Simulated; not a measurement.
# Ga: one candidate of a structure search, part 2 of 4

Where does this trial cell of Ga go when cell and atoms are let free, and does the end survive a random kick?

DFT PBE, scalar-relativistic, plane waves, PAW.

## (3) Coarse relaxation

File input.yaml:

```yaml
crystal:
  lattice:
    - [2.84893, 0.0, 0.0]
    - [-1.424465, 2.467246, 0.0]
    - [0.0, 0.0, 17.0]
  atoms:
    - { symbol: Ga, position: [0.0, 0.0, 0.56794372] }
    - { symbol: Ga, position: [0.0, 0.0, 0.43205628] }
  periodic: [true, true, false]
basis:
  ecutwfc: 420
kpoints:
  mp_grid: { grid: [6, 6, 1] }
hamiltonian:
  xc: pbe
scf:
  occupations: { method: gaussian, width: 0.1 }
  lower_state_search: "off"
output:
  forces: true
  stress: true
  eigenvalues: true
relax:
  adjacent_minimum: "off"
  f_tol: 0.04
  max_steps: 70
  cell: { stress_2d_tol: 0.16 }
```

On the command line:

```bash
$ dft run input.yaml --threads 1 --pin off --max-ram 2048MiB --backend cpu --events-out ev --progress --plain --runs-dir out
```

Output:

```text
Warning: crystal.periodic: the lattice vector that does not repeat stood 0.000° off the slab's normal, 17.000 Å along it as the deck builds it. The run solves the slab on a vector along the normal, 28.420 Å long, with every atom where it was (on the deck's vector they left 14.69 Å outside them, and the widest stretch free of ions among them is 2.31 Å). A fractional position that the run reports is one of the run's cell, which starts as this one, and not of the deck's: it goes into a deck with that cell's vectors. The slab on that cell runs as it stands in a deck that lists each atom with its symbol and moment, types crystal.periodic and leaves out crystal.checkpoint, crystal.saddle_side, crystal.structure_sha256, crystal.space_group, crystal.setting, crystal.reduce_to_primitive, crystal.supercell, crystal.defects and each atom's wyckoff. Where those keys changed the vectors of the plane, lay the indices of each lattice_plane and lattice_line anew on these rows. Along the normal they count this vector already. An outside_sphere can name other atoms there (type this run's as sites). In the order of the run's atom list the slab is: crystal.lattice: [[2.84893, 0.0, 0.0], [-1.424465, 2.467246, 0.0], [0.0, -0.0, 28.420172960000002]]; position: [0.0, 0.0, 0.3397249993372313]; position: [0.0, 0.0, 0.25844166291097753];
Warning: RAYON_NUM_THREADS=1 ignored (pool sized by the plan → 1); use --threads N
crystal.periodic: the lattice vector that does not repeat stood 0.000° off the slab's normal, 17.000 Å along it as the deck builds it. The run solves the slab on a vector along the normal, 28.420 Å long, with every atom where it was (on the deck's vector they left 14.69 Å outside them, and the widest stretch free of ions among them is 2.31 Å). A fractional position that the run reports is one of the run's cell, which starts as this one, and not of the deck's: it goes into a deck with that cell's vectors. The slab on that cell runs as it stands in a deck that lists each atom with its symbol and moment, types crystal.periodic and leaves out crystal.checkpoint, crystal.saddle_side, crystal.structure_sha256, crystal.space_group, crystal.setting, crystal.reduce_to_primitive, crystal.supercell, crystal.defects and each atom's wyckoff. Where those keys changed the vectors of the plane, lay the indices of each lattice_plane and lattice_line anew on these rows. Along the normal they count this vector already. An outside_sphere can name other atoms there (type this run's as sites). In the order of the run's atom list the slab is: crystal.lattice: [[2.84893, 0.0, 0.0], [-1.424465, 2.467246, 0.0], [0.0, -0.0, 28.420172960000002]]; position: [0.0, 0.0, 0.3397249993372313]; position: [0.0, 0.0, 0.25844166291097753];
Engine: dft, aarch64-unknown-linux-gnu
Pseudopotentials: kind: paw
Pseudopotential: Ga, paw, valence charge 13, recommended cutoff 420 eV (normal), Ga.paw
Functional definition: PBE
  parameter kappa = 0.804
  parameter beta = 0.06672455060314922
  exchange = pbe_x(kappa = kappa, mu = beta*pi^2/3)
  correlation = pbe_c(beta = beta)
Crystal: 2 atoms, lattice volume = 199.766 Å³
Basis set: ecut = 420 eV, 3947 PW (Γ), exchange–correlation on 40×40×384 points (8 copies of the dense FFT grid, shifted against one another)
Bands: 17, of which v1, the nominal top of the filled ones, is band 13 counted from 1 (12 counted from 0)
Symmetry: 24 space group operations
Space group: P6/mmm (ITA 191), of the structure as read, at distance tolerance 5.8e-5 Å
k-points: 7 of 36
Non-local potential: Ga, projectors of the file, l = 0: 2, l = 1: 2, l = 2: 3, l = 3: 1
PAW form: soft (Blöchl's): semilocal exchange-correlation on the pseudo side does not see the compensation charge
PAW one-centre angular grid: Ga, 590 points (default); XC on 64 Gauss nodes
Initial density: superposition of atomic densities (neutral atoms: chi_scale 0, normalization atom), corrected by the library's trained network
Initial wavefunctions: pseudopotential atomic-orbital guess
Functional: x = pbe(κ = 0.804, μ = 0.2195149727645171), c = pbe(β = 0.06672455060314922)
SCF iter   1: F=—  HF=-7565.454584 eV  |F-HF|=—  |Δ(HF+E_count)|=         —  Δρ=1.08e-3  dr2=4.13e-3  ethr=1.77e-3  ⟨swp⟩=8.4  Hψ=757  notcnv=0
preconditioner: auto → LDOS  [insulator: Δε(μ)=0.322 eV  Ē_g=16.218 eV  σ=0.100 eV  W_gap=0.50  n_scr=16 (ndim 8)  ℏωp=13.4 eV  f_vac=0.767  D(μ)=1.91/eV (n_scr^D=10)  ε∞_Penn≈1.7  β→1.0]
SCF iter   2: F=—  HF=-7565.453032 eV  |F-HF|=—  |Δ(HF+E_count)|=   1.55e-3  Δρ=4.94e-4  dr2=5.52e-4  ethr=1.59e-5  ⟨swp⟩=3.6  Hψ=388  notcnv=0
SCF iter   3: F=—  HF=-7565.453110 eV  |F-HF|=—  |Δ(HF+E_count)|=   7.78e-5  Δρ=2.43e-4  dr2=1.90e-4  ethr=2.12e-6  ⟨swp⟩=2.1  Hψ=232  notcnv=0
SCF iter   4: F=—  HF=-7565.453058 eV  |F-HF|=—  |Δ(HF+E_count)|=   5.17e-5  Δρ=1.02e-4  dr2=5.17e-5  ethr=7.32e-7  ⟨swp⟩=3.0  Hψ=255  notcnv=0
SCF iter   5: F=—  HF=-7565.453067 eV  |F-HF|=—  |Δ(HF+E_count)|=   9.18e-6  Δρ=2.29e-5  dr2=3.88e-6  ethr=1.99e-7  ⟨swp⟩=2.9  Hψ=255  notcnv=0
SCF iter   6: F=—  HF=-7565.453067 eV  |F-HF|=—  |Δ(HF+E_count)|=   1.98e-8  Δρ=7.45e-6  dr2=6.55e-7  ethr=1.49e-8  ⟨swp⟩=2.6  Hψ=192  notcnv=0
iter 7 did not close the SCF: its close was put off until two iterations running show no level that it waits for move by more than its bar (scf_convergence_deferred on its scf_iter line)
SCF iter   7: F=-7565.453067 eV  HF=-7565.453067 eV  |F-HF|=4.91e-11  |Δ(HF+E_count)|=   7.32e-8  Δρ=2.05e-6  dr2=1.78e-8  ethr=3.85e-10  ⟨swp⟩=8.1  Hψ=814  notcnv=0
SCF iter   8: F=-7565.453067 eV  HF=-7565.453067 eV  |F-HF|=2.06e-9  |Δ(HF+E_count)|=   8.01e-9  Δρ=4.13e-7  dr2=4.64e-10  ethr=6.85e-11  ⟨swp⟩=4.3  Hψ=525  notcnv=0
SCF 1 converged in 8 iterations: F = -7565.453067 eV  dr2 = 4.64e-10
relax step   1: F+E_penalty+E_count = -7565.45306728 eV  Δ(F+E_penalty+E_count) = +0.000e0 eV  max|allowed force component| = 1.926e0 eV/Å  Δτ_max = 0.0000 Å  P = -2.040 N/m  Ω = 199.766 Å³  fix = [c, alpha, beta]  reactions: c -0.000 N/m  (8 SCF iters, dr2 threshold 1.00e-7 eV, accepted)
Crystal: 2 atoms, lattice volume = 193.599 Å³
Basis set: ecut = 420 eV, 3827 PW (Γ), exchange–correlation on 40×40×384 points (8 copies of the dense FFT grid, shifted against one another)
Initial density: handed on by an earlier stage of this run
Initial wavefunctions: those handed on with the density
iter 1 solved again at ethr=2.58e-5 eV; its pass at ethr=3.10e-3 eV (dr2=6.71e-3 eV) is discarded
SCF iter   1: F=—  HF=-7565.653899 eV  |F-HF|=—  |Δ(HF+E_count)|=         —  Δρ=2.41e-3  dr2=6.88e-3  ethr=2.58e-5  ⟨swp⟩=3.1  Hψ=933  notcnv=0
preconditioner: auto → LDOS  [insulator: Δε(μ)=0.528 eV  Ē_g=16.223 eV  σ=0.100 eV  W_gap=0.54  n_scr=16 (ndim 8)  ℏωp=13.6 eV  f_vac=0.758  D(μ)=2.18/eV (n_scr^D=12)  ε∞_Penn≈1.7  β→1.0]
SCF iter   2: F=—  HF=-7565.653046 eV  |F-HF|=—  |Δ(HF+E_count)|=   8.54e-4  Δρ=9.24e-4  dr2=3.15e-3  ethr=2.58e-5  ⟨swp⟩=2.4  Hψ=267  notcnv=0
SCF iter   3: F=—  HF=-7565.652507 eV  |F-HF|=—  |Δ(HF+E_count)|=   5.39e-4  Δρ=3.82e-4  dr2=2.97e-4  ethr=1.21e-5  ⟨swp⟩=2.1  Hψ=253  notcnv=0
SCF iter   4: F=—  HF=-7565.652437 eV  |F-HF|=—  |Δ(HF+E_count)|=   6.97e-5  Δρ=1.64e-4  dr2=6.18e-5  ethr=1.14e-6  ⟨swp⟩=2.9  Hψ=258  notcnv=0
SCF iter   5: F=—  HF=-7565.652435 eV  |F-HF|=—  |Δ(HF+E_count)|=   2.06e-6  Δρ=4.60e-5  dr2=2.30e-5  ethr=2.38e-7  ⟨swp⟩=2.6  Hψ=238  notcnv=0
SCF iter   6: F=—  HF=-7565.652437 eV  |F-HF|=—  |Δ(HF+E_count)|=   1.76e-6  Δρ=1.42e-5  dr2=2.88e-6  ethr=8.83e-8  ⟨swp⟩=2.4  Hψ=166  notcnv=0
iter 7 did not close the SCF: its close was put off until two iterations running show no level that it waits for move by more than its bar (scf_convergence_deferred on its scf_iter line)
SCF iter   7: F=-7565.652436 eV  HF=-7565.652436 eV  |F-HF|=4.06e-8  |Δ(HF+E_count)|=   2.72e-7  Δρ=3.52e-6  dr2=1.29e-7  ethr=7.69e-10  ⟨swp⟩=7.7  Hψ=827  notcnv=0
iter 8 did not close the SCF: its close was put off until two iterations running show no level that it waits for move by more than its bar (scf_convergence_deferred on its scf_iter line)
SCF iter   8: F=-7565.652436 eV  HF=-7565.652436 eV  |F-HF|=3.05e-9  |Δ(HF+E_count)|=   2.03e-8  Δρ=5.83e-7  dr2=1.24e-9  ethr=4.97e-10  ⟨swp⟩=4.9  Hψ=519  notcnv=0
SCF iter   9: F=-7565.652436 eV  HF=-7565.652436 eV  |F-HF|=3.49e-10  |Δ(HF+E_count)|=   3.48e-9  Δρ=8.70e-8  dr2=2.40e-11  ethr=4.79e-12  ⟨swp⟩=2.7  Hψ=438  notcnv=0
SCF 2 converged in 9 iterations: F = -7565.652436 eV  dr2 = 2.40e-11
relax step   2: F+E_penalty+E_count = -7565.65243638 eV  Δ(F+E_penalty+E_count) = -1.994e-1 eV  max|allowed force component| = 5.905e-1 eV/Å  Δτ_max = 0.0751 Å  P = -0.436 N/m  Ω = 193.599 Å³  energy of the carried Pulay correction = +3.932e-4 eV  fix = [c, alpha, beta]  reactions: c -0.000 N/m  (9 SCF iters, dr2 threshold 2.00e-7 eV, accepted)
Crystal: 2 atoms, lattice volume = 191.666 Å³
Basis set: ecut = 420 eV, 3779 PW (Γ), exchange–correlation on 40×40×384 points (8 copies of the dense FFT grid, shifted against one another)
iter 1 solved again at ethr=5.36e-6 eV; its pass at ethr=3.10e-3 eV (dr2=1.39e-3 eV) is discarded
SCF iter   1: F=—  HF=-7565.677992 eV  |F-HF|=—  |Δ(HF+E_count)|=         —  Δρ=1.06e-3  dr2=1.42e-3  ethr=5.36e-6  ⟨swp⟩=3.3  Hψ=843  notcnv=0
preconditioner: auto → LDOS  [insulator: Δε(μ)=0.576 eV  Ē_g=16.164 eV  σ=0.100 eV  W_gap=0.54  n_scr=16 (ndim 8)  ℏωp=13.7 eV  f_vac=0.758  D(μ)=2.18/eV (n_scr^D=12)  ε∞_Penn≈1.7  β→1.0]
SCF iter   2: F=—  HF=-7565.677848 eV  |F-HF|=—  |Δ(HF+E_count)|=   1.44e-4  Δρ=4.80e-4  dr2=8.83e-4  ethr=5.36e-6  ⟨swp⟩=2.4  Hψ=246  notcnv=0
SCF iter   3: F=—  HF=-7565.677688 eV  |F-HF|=—  |Δ(HF+E_count)|=   1.60e-4  Δρ=1.58e-4  dr2=5.42e-5  ethr=3.40e-6  ⟨swp⟩=2.9  Hψ=249  notcnv=0
SCF iter   4: F=—  HF=-7565.677697 eV  |F-HF|=—  |Δ(HF+E_count)|=   9.64e-6  Δρ=8.27e-5  dr2=1.28e-5  ethr=2.08e-7  ⟨swp⟩=3.0  Hψ=280  notcnv=0
SCF iter   5: F=—  HF=-7565.677692 eV  |F-HF|=—  |Δ(HF+E_count)|=   5.46e-6  Δρ=2.17e-5  dr2=4.13e-6  ethr=4.93e-8  ⟨swp⟩=2.3  Hψ=221  notcnv=0
SCF iter   6: F=—  HF=-7565.677693 eV  |F-HF|=—  |Δ(HF+E_count)|=   9.31e-7  Δρ=6.02e-6  dr2=4.49e-7  ethr=1.59e-8  ⟨swp⟩=2.6  Hψ=167  notcnv=0
iter 7 did not close the SCF: its close was put off until two iterations running show no level that it waits for move by more than its bar (scf_convergence_deferred on its scf_iter line)
SCF iter   7: F=-7565.677693 eV  HF=-7565.677693 eV  |F-HF|=6.18e-10  |Δ(HF+E_count)|=   1.06e-8  Δρ=1.60e-6  dr2=2.08e-8  ethr=7.69e-10  ⟨swp⟩=9.6  Hψ=711  notcnv=0
iter 8 did not close the SCF: its close was put off until two iterations running show no level that it waits for move by more than its bar (scf_convergence_deferred on its scf_iter line)
SCF iter   8: F=-7565.677693 eV  HF=-7565.677693 eV  |F-HF|=1.77e-9  |Δ(HF+E_count)|=   8.19e-9  Δρ=3.44e-7  dr2=3.95e-10  ethr=8.00e-11  ⟨swp⟩=3.3  Hψ=448  notcnv=0
SCF iter   9: F=-7565.677693 eV  HF=-7565.677693 eV  |F-HF|=8.37e-11  |Δ(HF+E_count)|=   1.83e-9  Δρ=3.82e-8  dr2=2.73e-12  ethr=1.52e-12  ⟨swp⟩=2.7  Hψ=454  notcnv=0
SCF 3 converged in 9 iterations: F = -7565.677693 eV  dr2 = 2.73e-12
relax step   3: F+E_penalty+E_count = -7565.67769277 eV  Δ(F+E_penalty+E_count) = -2.526e-2 eV  max|allowed force component| = 1.807e-1 eV/Å  Δτ_max = 0.0328 Å  P = +0.294 N/m  Ω = 191.666 Å³  energy of the carried Pulay correction = +5.191e-4 eV  fix = [c, alpha, beta]  reactions: c +0.000 N/m  (9 SCF iters, dr2 threshold 2.00e-7 eV, accepted)
[... 15 lines left out ...]
relax step   4: F+E_penalty+E_count = -7565.68517813 eV  Δ(F+E_penalty+E_count) = -7.485e-3 eV  max|allowed force component| = 3.289e-2 eV/Å  Δτ_max = 0.0242 Å  P = +0.768 N/m  Ω = 194.347 Å³  energy of the carried Pulay correction = +3.449e-4 eV  fix = [c, alpha, beta]  reactions: c +0.000 N/m  (8 SCF iters, dr2 threshold 2.00e-7 eV, accepted)
[... 16 lines left out ...]
relax step   5: F+E_penalty+E_count = -7565.66756338 eV  Δ(F+E_penalty+E_count) = +1.761e-2 eV  max|allowed force component| = 3.142e-1 eV/Å  Δτ_max = 0.0628 Å  P = -1.144 N/m  Ω = 206.422 Å³  energy of the carried Pulay correction = -4.111e-4 eV  fix = [c, alpha, beta]  (9 SCF iters, dr2 threshold 2.00e-7 eV, rejected (line search))
[... 16 lines left out ...]
relax step   6: F+E_penalty+E_count = -7565.69117150 eV  Δ(F+E_penalty+E_count) = -5.993e-3 eV  max|allowed force component| = 1.709e-2 eV/Å  Δτ_max = 0.0138 Å  P = +0.596 N/m  Ω = 197.770 Å³  energy of the carried Pulay correction = +1.259e-4 eV  fix = [c, alpha, beta]  reactions: c +0.000 N/m  (10 SCF iters, accepted)
[... 10 lines left out ...]
relax step   7: F+E_penalty+E_count = -7565.69242590 eV  Δ(F+E_penalty+E_count) = -1.254e-3 eV  max|allowed force component| = 2.626e-2 eV/Å  Δτ_max = 0.0033 Å  P = -0.106 N/m  Ω = 200.688 Å³  energy of the carried Pulay correction = -5.776e-5 eV  fix = [c, alpha, beta]  reactions: c -0.000 N/m  (6 SCF iters, dr2 threshold 2.00e-7 eV, accepted)
Initial wavefunctions: pseudopotential atomic-orbital guess (no wavefunctions were taken with the density)
iter 1 solved again at ethr=2.63e-7 eV; its pass at ethr=3.10e-3 eV (dr2=6.84e-5 eV) is discarded
SCF iter   1: F=—  HF=-7565.690483 eV  |F-HF|=—  |Δ(HF+E_count)|=         —  Δρ=9.87e-5  dr2=6.24e-7  ethr=2.63e-7  ⟨swp⟩=5.1  Hψ=1169  notcnv=0
preconditioner: auto → LDOS  [insulator: Δε(μ)=0.346 eV  Ē_g=15.859 eV  σ=0.100 eV  W_gap=0.83  n_scr=16 (ndim 8)  ℏωp=13.4 eV  f_vac=0.756  D(μ)=1.18/eV (n_scr^D=8)  ε∞_Penn≈1.7  β→1.0]
SCF iter   2: F=—  HF=-7565.692474 eV  |F-HF|=—  |Δ(HF+E_count)|=   1.99e-3  Δρ=2.34e-6  dr2=4.98e-8  ethr=2.40e-9  ⟨swp⟩=4.1  Hψ=263  notcnv=0
SCF iter   3: F=—  HF=-7565.692473 eV  |F-HF|=—  |Δ(HF+E_count)|=   1.22e-6  Δρ=1.32e-6  dr2=7.29e-9  ethr=1.92e-10  ⟨swp⟩=3.0  Hψ=239  notcnv=0
SCF iter   4: F=—  HF=-7565.692474 eV  |F-HF|=—  |Δ(HF+E_count)|=   1.15e-6  Δρ=1.11e-6  dr2=3.54e-9  ethr=2.80e-11  ⟨swp⟩=3.4  Hψ=270  notcnv=0
SCF iter   5: F=—  HF=-7565.692474 eV  |F-HF|=—  |Δ(HF+E_count)|=   4.32e-8  Δρ=3.95e-7  dr2=8.80e-10  ethr=1.36e-11  ⟨swp⟩=2.6  Hψ=235  notcnv=0
iter 6 met the thresholds in force, and the SCF goes on: an eigenvalue changes by 2.22 meV, over its tolerance of 1.03 meV (output.eigenvalues, Limitations)
SCF iter   6: F=-7565.692474 eV  HF=-7565.692474 eV  |F-HF|=7.87e-9  |Δ(HF+E_count)|=   1.44e-8  Δρ=9.04e-8  dr2=5.39e-11  ethr=1.00e-12  ⟨swp⟩=7.3  Hψ=748  notcnv=0
iter 7 met the thresholds in force, and the SCF goes on: an eigenvalue changes by 2.01 meV, over its tolerance of 1.01 meV (output.eigenvalues, Limitations)
SCF iter   7: F=-7565.692474 eV  HF=-7565.692474 eV  |F-HF|=1.26e-9  |Δ(HF+E_count)|=   6.67e-9  Δρ=1.52e-8  dr2=1.99e-12  ethr=1.00e-12  ⟨swp⟩=4.4  Hψ=479  notcnv=0
Mixer restart at iter 7: flushing history
SCF iter   8: F=-7565.692474 eV  HF=-7565.692474 eV  |F-HF|=5.46e-12  |Δ(HF+E_count)|=   1.22e-9  Δρ=3.21e-8  dr2=1.29e-11  ethr=1.00e-12  ⟨swp⟩=4.1  Hψ=456  notcnv=0
SCF 8 converged in 8 iterations: F = -7565.692474 eV  dr2 = 1.29e-11
relax step   8: F+E_penalty+E_count = -7565.69247382 eV  Δ(F+E_penalty+E_count) = -4.792e-5 eV  max|allowed force component| = 2.629e-2 eV/Å  Δτ_max = 0.0000 Å  P = -0.108 N/m  Ω = 200.688 Å³  fix = [c, alpha, beta]  reactions: c -0.000 N/m  stress off target by 1.08e-1 N/m on what of the cell is left free  SCF on the basis re-selected at this cell (its energy is not comparable with the rows above)  (8 SCF iters)
basis re-selected at this cell: Δ(F+E_penalty+E_count) = -4.792e-5 eV, ΔP = -0.003 N/m vs the last step (what re-selecting the basis moved, of the pressure what is left beyond the Pulay correction that the steps carried, after the strain that the cell walked since its last selection, with what the two solves' SCF thresholds leave and, on support functions, any second-order correction that the steps lacked; it is no measure of the basis error at this ecutwfc). This SCF's stress stands 1.08e-1 N/m from its target on what of the cell is left free (relax.cell.stress_2d_tol is 1.60e-1 N/m) and its largest allowed force component is 2.63e-2 eV/Å (relax.f_tol is 4.00e-2 eV/Å): within both
SCF converged after 8 iterations
an eigenvalue changed by more than its tolerance at an iteration that met the thresholds in force, so the SCF went on 2 times, its first undamped step at iteration 7: the last check found none over its tolerance
Free energy (F): -7565.692474 eV
Harris-Foulkes:  -7565.692474 eV  (|F-HF|=5.46e-12)
Internal energy: -7565.686583 eV  (E = F + TS)
E sigma→0 (E₀):  -7565.689528 eV
Entropy (-TS):   -0.005891 eV (-2.945 meV/atom)
Fermi energy:    -4.155573 eV
--- Per-component energies (eV) ---
  E_band       = -426.635903
  E_kinetic    = 228.485069
  E_local      = -51559.811973  (includes V_loc(G=0)·N_el)
  E_nonlocal   = 843.477421
  E_hartree    = 25492.978557
  E_xc         = -138.219309
  E_vxc        = -115.413346  (∫ρ·V_xc dr)
  E_paw        = -3969.915903  (= ΣΔE_a)
  E_vpaw       = -809.329503  (= ΣTr[D̂ρ^β])
  E_aug_tail   = -0.000250  (compensation charges beyond the density's cutoff)
  E_ewald      = 21537.319806
  E_smearing   = -0.005891  (= −TS)
  E_closure    = 0.000000  (closes the sum)
  Σ components = -7565.692474   (vs F -7565.692474, Δ=0.00e0)
--- Forces (eV/Å), atoms counted from 1 ---
  atom   1  Ga    -0.00000000    -0.00000000    -0.02629273
  atom   2  Ga     0.00000000     0.00000000     0.02629273
  max |Σ_I F_I| component: 0.00e0 eV/Å
--- 2D stress c σ (N/m, compression-positive) ---
       -0.108455       0.000000       0.000000
        0.000000      -0.108455       0.000000
        0.000000       0.000000       0.000000
  P = ½ c Tr σ = -0.1085 N/m
--- Band table (eV; the first three rows and the last of 7) ---
  k-point 0: bands = ["-19.1280", "-18.9185", "-18.9167", "-18.9167", "-18.8986", "-18.8986", "-18.7940", "-18.7940", "-18.6967", "-18.6967", "-14.3480", "-11.9405", "-6.6873", "-2.4874", "-0.4331 (-0.4416°)", "0.1339", "0.7980"]
  k-point 1: bands = ["-19.0897", "-18.9368", "-18.9363", "-18.8518", "-18.8488", "-18.8365", "-18.8327", "-18.8046", "-18.7356", "-18.7048", "-13.6567", "-11.2804", "-5.9791", "-1.8136", "0.2388 (0.2308°)", "0.8154", "1.4686"]
  k-point 2: bands = ["-19.0793", "-19.0084", "-18.9602", "-18.9258", "-18.8268", "-18.8106", "-18.7214", "-18.7087", "-18.6975", "-18.6920", "-11.5557", "-9.2381", "-4.0872", "-2.8755", "-0.9934", "0.4005", "2.2643"]
  k-point 6: bands = ["-18.9503", "-18.9418", "-18.9418", "-18.8285", "-18.8285", "-18.8174", "-18.8174", "-18.7900", "-18.7900", "-18.6494", "-7.1839", "-5.0952", "-5.0952", "-4.4335", "-3.2052", "-3.2052", "-0.6418"]
  ° read free of the cell's end (the report's vacuum.weakly_bound_levels)
--- Relaxed structure (7 steps of the walk, 6 accepted, 1 SCFs on fresh bases) ---
  F+E_penalty+E_count = -7565.69247382 eV   max|allowed force component| = 2.629e-2 eV/Å   (the final SCF, on the basis selected at the relaxed cell)
  cell:  # Å, volume = 200.6879 Å³
    - [2.855498193403388, 0.0, 0.0]
    - [-1.427749096701694, 2.4729339759479037, 0.0]
    - [0.0, 0.0, 28.420172960000002]
  atoms:
    - { symbol: Ga, position: [0.0, 0.0, 0.34497449717054074] }
    - { symbol: Ga, position: [0.0, 0.0, 0.2531921650776681] }
```

Wall time 17 s (1 thread of Arm Neoverse V2, shared host); peak memory 0.37 GiB.

Relaxation path:

```
step  energy from step 1 (eV/cell)  largest force component (eV/Å)  area (Å²)
   1                        0.0000                          1.9264      7.029
   2                       -0.1994                          0.5905      6.812
   3                       -0.2246                          0.1807      6.744
   4                       -0.2321                          0.0329      6.838
   5                       -0.2145                          0.3142      7.263
   6                       -0.2381                          0.0171      6.959
   7                       -0.2394                          0.0263      7.061
   8                       -0.2394                          0.0263      7.061
```

Step 1 is the start. The plane-wave basis is chosen anew at step 8, where the geometry repeats and the energy can jump. Not accepted: step 5. The program itself set the box along c to 28.4 Å, to cut off the images.

```csv
,before,after
a (Å),2.849,2.855
b (Å),2.849,2.855
γ (°),120.0,120.0
area (Å²/atom),3.51,3.53
thickness between outermost nuclei (Å),2.31,2.61
shortest distance (Å),2.310,2.608
layer group,p6/mmm (No. 80),p6/mmm (No. 80)
```

[end of part 2 of 4]
